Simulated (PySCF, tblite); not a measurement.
# C6H5ClFP: geometry, infrared bands and NMR shifts

What infrared bands and NMR shifts should C6H5ClFP (`Cc1cpc(F)c(Cl)c1`) show?

Programs: tblite 0.8.0 and PySCF 2.14.0, with density-fitted response routines of our own. Each step states its level of theory. These are calculated values for one molecule in the gas phase, unless marked as measured. Atoms are numbered from 0 throughout.

**1. The starting structure**

14 atoms, charge 0, multiplicity 1; geometry from: force field or distance geometry start.

Bonds of the start (Å): C0–C1 1.50, C1–C2 1.37, C2–P3 1.73, P3–C4 1.76, C4–F5 1.35, C4–C6 1.37, C6–Cl7 1.77, C6–C8 1.36, C8–C1 1.37, C0–H9 1.12, C0–H10 1.13, C0–H11 1.10, C2–H12 1.09, C8–H13 1.10.

**2. Geometry optimisation with GFN2-xTB**

The job: settings as JSON, then the geometry in Å.

```
{"job": {"kind": "relax", "xc": "GFN2-xTB", "basis": "xTB"}, "charge": 0, "multiplicity": 1}
C     -2.071100    -0.371300    -0.117700
C     -0.654500     0.103400    -0.029000
C     -0.453300     1.453900     0.131000
P      1.184300     2.005300     0.231700
C      2.271600     0.625900     0.143500
F      3.612100     0.790100     0.196600
C      1.679400    -0.604300    -0.015800
Cl     2.780000    -1.980900    -0.112500
C      0.342600    -0.833300    -0.080100
H     -2.796600     0.470100     0.032000
H     -2.292200    -1.091600     0.718800
H     -2.319900    -0.815100    -1.095300
H     -1.309400     2.127700     0.177800
H      0.026300    -1.880400    -0.203200
```

The run is started by

```bash
$ OMP_NUM_THREADS=1 python probes_run.py task.json out
```

The driver reads the jobs from task.json and runs them one after another.

Log:

```text
step      E/eV     max force
  0    -738.97046    2.275
  1    -739.18496    1.315
  2    -739.28241    0.757
  3    -739.33753    0.670
  4    -739.39697    0.500
  5    -739.41350    0.335
  6    -739.42096    0.270
  7    -739.42577    0.161
  8    -739.42866    0.112
  9    -739.42968    0.111
 10    -739.43027    0.093
 11    -739.43072    0.058
 12    -739.43101    0.038
 13    -739.43119    0.037
 14    -739.43135    0.041
 15    -739.43150    0.035
 16    -739.43161    0.030
 17    -739.43168    0.020
 18    -739.43173    0.019
 19    -739.43179    0.020
 20    -739.43183    0.019
 21    -739.43187    0.015
 22    -739.43190    0.016
 23    -739.43194    0.015
 24    -739.43197    0.015
 25    -739.43199    0.012
 26    -739.43200    0.009
```

Step by step:

```
step  energy from step 0 (eV)  largest force (eV/Å)
   0                   0.0000                2.2749
   1                  -0.2145                1.3149
   2                  -0.3120                0.7575
   3                  -0.3671                0.6704
   4                  -0.4265                0.4998
   5                  -0.4430                0.3349
   6                  -0.4505                0.2700
   7                  -0.4553                0.1606
   8                  -0.4582                0.1118
   9                  -0.4592                0.1113
  10                  -0.4598                0.0928
  11                  -0.4603                0.0575
  12                  -0.4606                0.0384
  13                  -0.4607                0.0372
  14                  -0.4609                0.0406
  15                  -0.4610                0.0355
  16                  -0.4611                0.0297
  17                  -0.4612                0.0202
  18                  -0.4613                0.0190
  19                  -0.4613                0.0203
  20                  -0.4614                0.0192
  21                  -0.4614                0.0151
  22                  -0.4614                0.0163
  23                  -0.4615                0.0149
  24                  -0.4615                0.0147
  25                  -0.4615                0.0117
  26                  -0.4615                0.0092
```

Distances of close pairs at the start and the end, largest changes first:

```
  bond  before (Å)  after (Å)  change (Å)
C0–H10       1.126      1.088      -0.037
 C0–H9       1.121      1.086      -0.035
C6–Cl7       1.765      1.734      -0.031
 C6–C8       1.358      1.385      +0.027
 C1–C8       1.369      1.391      +0.022
C8–H13       1.101      1.079      -0.021
 P3–C4       1.759      1.740      -0.019
C0–H11       1.102      1.089      -0.013
```

The end geometry stands in the next job.

**3. Harmonic vibrations with GFN2-xTB**

The job: settings as JSON, then the geometry in Å.

```
{"job": {"kind": "ir", "xc": "GFN2-xTB", "basis": "xTB"}, "charge": 0, "multiplicity": 1}
C     -2.101934    -0.359511    -0.098032
C     -0.668307     0.074524    -0.013900
C     -0.357725     1.413922     0.129325
P      1.220728     2.114304     0.246928
C      2.165016     0.657585     0.132033
F      3.504372     0.823720     0.195015
C      1.672153    -0.626846    -0.016455
Cl     2.796404    -1.943051    -0.116482
C      0.317405    -0.904548    -0.087254
H     -2.776652     0.482785     0.026123
H     -2.316731    -1.096675     0.673469
H     -2.296383    -0.821778    -1.064526
H     -1.177028     2.119921     0.176055
H      0.018005    -1.934825    -0.204463
```

Log:

```text
mode    cm-1     km/mol
  1      17.9      0.53
  2      98.5      0.29
  3     161.0      0.02
  4     192.1      0.28
  5     242.3      0.59
  6     272.3      0.93
  7     347.3      2.22
  8     361.5      1.87
  9     395.1      3.24
 10     407.5      4.37
 11     507.5      0.16
 12     512.2      2.68
 13     588.3      1.15
 14     708.9     18.76
 15     806.8     13.97
 16     828.4      5.45
 17     865.6      2.15
 18     890.9      2.40
 19    1007.1      1.58
 20    1026.3      9.97
 21    1034.5      7.34
 22    1131.6     59.10
 23    1187.0     25.56
 24    1204.0     27.50
 25    1329.8     25.92
 26    1374.7     41.26
 27    1400.9      6.97
 28    1473.7     10.89
 29    1475.5     15.50
 30    1503.2     80.92
 31    1540.0     13.57
 32    3017.0     15.83
 33    3028.5     14.65
 34    3052.4      1.00
 35    3056.8     23.25
 36    3099.2      6.13
```

Which atoms move in the most intense modes:

```
cm⁻¹  km/mol                                 atoms
 709    18.8             C8 30 %, F5 30 %, C6 14 %
1132    59.1                      C4 66 %, F5 14 %
1187    25.6           H13 45 %, H12 23 %, C1 14 %
1204    27.5  H12 28 %, C4 19 %, H13 15 %, C6 10 %
1330    25.9   H12 22 %, C1 19 %, C6 14 %, C4 12 %
1375    41.3    C6 33 %, C1 25 %, C2 11 %, C4 11 %
1503    80.9                      C8 41 %, C1 30 %
3057    23.2                     H9 59 %, H12 34 %
```

**4. Shielding tensors: PBE0/pcSseg-1**

Settings changed since step 3:

```diff
@@ -1,2 +1,2 @@
-{"job": {"kind": "ir", "xc": "GFN2-xTB", "basis": "xTB"}, "charge": 0, "multiplicity": 1}
+{"job": {"kind": "nmr", "xc": "PBE0", "basis": "pcSseg-1"}, "charge": 0, "multiplicity": 1}
 C     -2.101934    -0.359511    -0.098032
```

With the program's defaults for keys left out, this is: GIAO PBE0/pcSseg-1 NMR shielding, non-relativistic, gas phase.

Log:

```text
coarse grid: 13952 points
cycle   1  E = -1132.1852372385  dE =  1.517e+00  |g| = 5.303e-01  |ddm| = 3.989e+00
cycle   2  E = -1132.0979930551  dE =  8.724e-02  |g| = 8.279e-01  |ddm| = 1.164e+00
cycle   3  E = -1132.2391169400  dE = -1.411e-01  |g| = 1.299e-01  |ddm| = 8.562e-01
cycle   4  E = -1132.2433652428  dE = -4.248e-03  |g| = 5.757e-02  |ddm| = 2.129e-01
cycle   5  E = -1132.2441575381  dE = -7.923e-04  |g| = 1.601e-02  |ddm| = 7.223e-02
cycle   6  E = -1132.2442077008  dE = -5.016e-05  |g| = 3.849e-03  |ddm| = 1.958e-02
cycle   7  E = -1132.2442111075  dE = -3.407e-06  |g| = 1.364e-03  |ddm| = 4.657e-03
final grid: 129384 points
cycle   8  E = -1132.3041913512  dE = -3.781e-05  |g| = 9.008e-03  |ddm| = 4.457e-02
cycle   9  E = -1132.3041644086  dE =  2.694e-05  |g| = 1.340e-02  |ddm| = 2.401e-02
cycle  10  E = -1132.3042113014  dE = -4.689e-05  |g| = 1.625e-03  |ddm| = 1.702e-02
cycle  11  E = -1132.3042118907  dE = -5.893e-07  |g| = 5.231e-04  |ddm| = 2.500e-03
cycle  12  E = -1132.3042119565  dE = -6.578e-08  |g| = 1.502e-04  |ddm| = 6.311e-04
cycle  13  E = -1132.3042119619  dE = -5.396e-09  |g| = 3.972e-05  |ddm| = 1.727e-04
cycle  14  E = -1132.3042119623  dE = -4.070e-10  |g| = 1.358e-05  |ddm| = 6.466e-05
converged SCF energy = -1132.3042119623

GIAO shielding tensors (ppm)
atom      isotropic    diamagn.    paramagn.     s11        s22        s33       span
  0 C      159.689     245.643     -85.953    134.148    155.210    189.710     55.562
  1 C       40.773     259.176    -218.403    -59.802     10.397    171.723    231.524
  2 C       25.532     261.433    -235.901   -121.160     40.251    157.506    278.666
  3 P      133.095     966.471    -833.375   -112.518     35.061    476.743    589.261
  4 C      -15.478     257.305    -272.783   -148.062     20.946     80.683    228.746
  5 F      257.957     470.279    -212.322    163.061    229.968    380.840    217.779
  6 C       47.434     254.615    -207.181    -32.148     52.277    122.174    154.322
  7 Cl     732.603    1145.056    -412.453    543.497    688.143    966.170    422.673
  8 C       45.852     253.263    -207.411    -41.995     39.036    140.515    182.509
  9 H       29.560      29.486       0.073     24.428     29.094     35.157     10.729
 10 H       28.925      28.627       0.298     24.100     28.142     34.533     10.434
 11 H       28.862      28.500       0.362     24.312     27.730     34.544     10.233
 12 H       23.169      32.232      -9.062     20.530     20.833     28.145      7.614
 13 H       24.034      32.474      -8.440     18.807     22.297     30.998     12.191
```

Run time: 29 s. Hardware: 1 thread of Arm Neoverse V2, shared host; peak memory 0.84 GiB.

The references, computed at this level on geometries of the same kind, shield at (ppm): 1H TMS 31.72, 13C TMS 186.9, 19F CFCl3 170.9, 31P H3PO4 318.4, 35Cl HCl 950. Their shielding less the atom's gives the shift. The references are single molecules in the gas phase. Atoms listed in one row are averaged.

```
       atoms                                      environment  σ (ppm)  δ (ppm)  δ scaled to CDCl3
          C4                 aromatic carbon bearing fluorine    -15.5    202.4              195.6
          C2                                      aromatic CH     25.5    161.4              155.6
          C1                      substituted aromatic carbon     40.8    146.2              140.7
          C8                                      aromatic CH     45.9    141.1              135.8
          C6                 aromatic carbon bearing chlorine     47.4    139.5              134.2
          C0                methyl carbon on an aromatic ring    159.7     27.2               24.7
         H12                       hydrogen on an aromatic CH    23.17     8.55               8.16
         H13                       hydrogen on an aromatic CH    24.03     7.68               7.35
H9, H10, H11  hydrogen on a methyl carbon on an aromatic ring    29.12     2.60               2.56
          P3   phosphorus bonded to 2 C, in a 6-membered ring    133.1    185.3                  –
          F5                                    aryl fluorine    258.0    -87.0                  –
         Cl7                             chlorine bonded to C      733      217                  –
```

The scaled column applies a straight-line fit of computed shieldings to shifts measured in CDCl3, with any fitted terms for Cl, Br or S neighbours, and one for carbons that bear F (root-mean-square error 0.16 ppm for H, 1.9 ppm for C).

Charges from the same density, by scheme (e):

```
atoms  Mulliken    IAO  Hirshfeld  ESP fit
   C0     -0.13  -0.43      -0.11    -0.51
   C1     -0.28   0.03       0.01     0.05
   C2     -0.36  -0.39      -0.11    -0.16
   P3      0.48   0.38       0.09    -0.16
   C4      0.12   0.05       0.01     0.48
   F5     -0.26  -0.25      -0.08    -0.19
   C6     -0.23  -0.03       0.00    -0.36
  Cl7     -0.04  -0.01      -0.02     0.00
   C8      0.08  -0.15      -0.05     0.07
```

Mayer bond orders: C0–C1 1.06, C1–C2 1.46, C2–P3 1.32, P3–C4 1.29, C4–F5 0.93, C4–C6 1.28, C6–Cl7 1.15, C6–C8 1.34, C8–C1 1.37.

Ring of atoms C1, C2, P3, C4, C6, C8: NICS(0) -9.0, NICS(1) -10.4, NICS(1)zz -23.8 ppm.

The fields below are evaluated on a grid from the run's orbitals.

Frontier orbitals at PBE0/pcSseg-1, with the share of their density that lies nearest to each atom:

```
orbital  energy (eV)                                   lies on
   HOMO        -7.35  P3 27 %; C4 24 %; C1, C8 about 14 % each
   LUMO        -1.97                 P3 39 %; C8 18 %; C2 12 %
```

ELF in a plane through or near 12 of the atoms.

Ten even steps from '0' (0.00) to '9' (1.00):
```
0000000000000000000000000000
0000000000000000000000000000
0000000233200000000000000000
0000013677510020000000000000
0000157789700898000000000000
0000387547603999100000000000
0001588227415997002110000000
0000278778475372025530000000
0000001242876764344641000000
0000253168545662877263100000
0001588535720225785999500000
0001565711731488416999800000
0000488459846764401899600000
0000265036234917970044000000
0000000055471669997000000000
0000000389535329997000000000
0000000589998301550000000000
0000000278997200000000000000
0000000003442000000000000000
0000000000000000000000000000
```
The map spans 12.3 Å across and 9.5 Å up, centred on the molecule. Atoms in the plane (x, y in Å): C0 (2.1, 0.3), C1 (0.7, -0.1), C2 (0.3, -1.4), P3 (-1.3, -2.1), C4 (-2.2, -0.6), F5 (-3.5, -0.7), C6 (-1.7, 0.7), Cl7 (-2.7, 2.0), C8 (-0.3, 0.9), H9 (2.8, -0.6), H12 (1.1, -2.2), H13 (0.0, 1.9).

log10 of the density (e/Å³) in the same plane.

Values, 10 rows by 14 columns:
```
-4.0 -4.0 -4.0 -3.6 -3.3 -3.6 -4.0 -4.0 -4.0 -4.0 -4.0 -4.0 -4.0 -4.0
-4.0 -4.0 -2.9 -1.9 -1.6 -2.0 -2.9 -3.2 -3.7 -4.0 -4.0 -4.0 -4.0 -4.0
-4.0 -3.3 -1.8 -0.3  0.1 -0.8 -1.5 -1.1 -2.1 -2.7 -3.0 -3.7 -4.0 -4.0
-4.0 -3.0 -1.5  0.2  0.8 -0.3 -0.3  0.1 -1.3 -1.1 -1.5 -2.5 -4.0 -4.0
-4.0 -3.5 -1.9 -0.9 -0.2  1.5  0.4  0.2 -0.4  0.1 -0.5 -2.0 -3.6 -4.0
-4.0 -2.7 -0.7  0.5  0.2  0.1 -0.8  0.3  0.2  0.2  0.0 -1.5 -3.4 -4.0
-4.0 -2.7 -0.7  0.4 -0.1  0.1 -0.2  1.3 -0.3 -1.1 -0.9 -1.9 -3.7 -4.0
-4.0 -4.0 -2.4 -1.6 -0.7  1.1  0.1 -0.2  0.1 -1.3 -2.6 -3.4 -4.0 -4.0
-4.0 -4.0 -4.0 -2.4 -1.3 -0.6 -0.9 -1.8 -1.7 -2.5 -3.7 -4.0 -4.0 -4.0
-4.0 -4.0 -4.0 -3.4 -2.5 -2.1 -2.3 -3.1 -3.7 -4.0 -4.0 -4.0 -4.0 -4.0
```
The map spans 12.3 Å across and 9.5 Å up, centred on the molecule. Atoms in the plane (x, y in Å): C0 (2.1, 0.3), C1 (0.7, -0.1), C2 (0.3, -1.4), P3 (-1.3, -2.1), C4 (-2.2, -0.6), F5 (-3.5, -0.7), C6 (-1.7, 0.7), Cl7 (-2.7, 2.0), C8 (-0.3, 0.9), H9 (2.8, -0.6), H12 (1.1, -2.2), H13 (0.0, 1.9).

On the surface of density 0.002 e/bohr³ the electrostatic potential runs from -0.82 V near F5 to 1.23 V near H13.

**5. Summary of results**

| quantity | value |
| --- | --- |
| strongest single infrared mode (GFN2-xTB) | 1503 cm⁻¹, 81 km/mol |
| zero-point energy (GFN2-xTB) | 57.4 kcal/mol |
| 13C shifts against TMS (PBE0/pcSseg-1) | 202.4, 161.4, 146.2, 141.1, 139.5, 27.2 ppm |
| 1H shifts against TMS (PBE0/pcSseg-1) | 8.55, 7.68, 2.60 ppm |
| 31P shifts against H3PO4 (PBE0/pcSseg-1) | 185.3 ppm |
| 19F shifts against CFCl3 (PBE0/pcSseg-1) | -87.0 ppm |
| 35Cl shifts against HCl (PBE0/pcSseg-1) | 217 ppm |
| surface potential, least and greatest | -0.82 V and 1.23 V |

In words: Over 26 steps the energy fell by 0.462 eV; of the bonded pairs, C0–H10 changed most, 1.126 to 1.088 Å. All 36 modes are real, so the xTB geometry is a minimum. The strongest single mode, at 1503 cm⁻¹, moves mainly C8 and C1. Unscaled tight-binding wavenumbers are off by several per cent, some by more. Its intensities can rank the bands wrongly. At PBE0/pcSseg-1: The widest tensor belongs to P3: span 589 ppm, with a paramagnetic part of -833 ppm. NICS(1)zz of -24 ppm above the planar ring from C1 marks a diatropic (aromatic) ring current. At PBE0/pcSseg-1, counted by nearest atom on the grid, the HOMO lies on P3 27 %; C4 24 %, the LUMO on P3 39 %; C8 18 %.
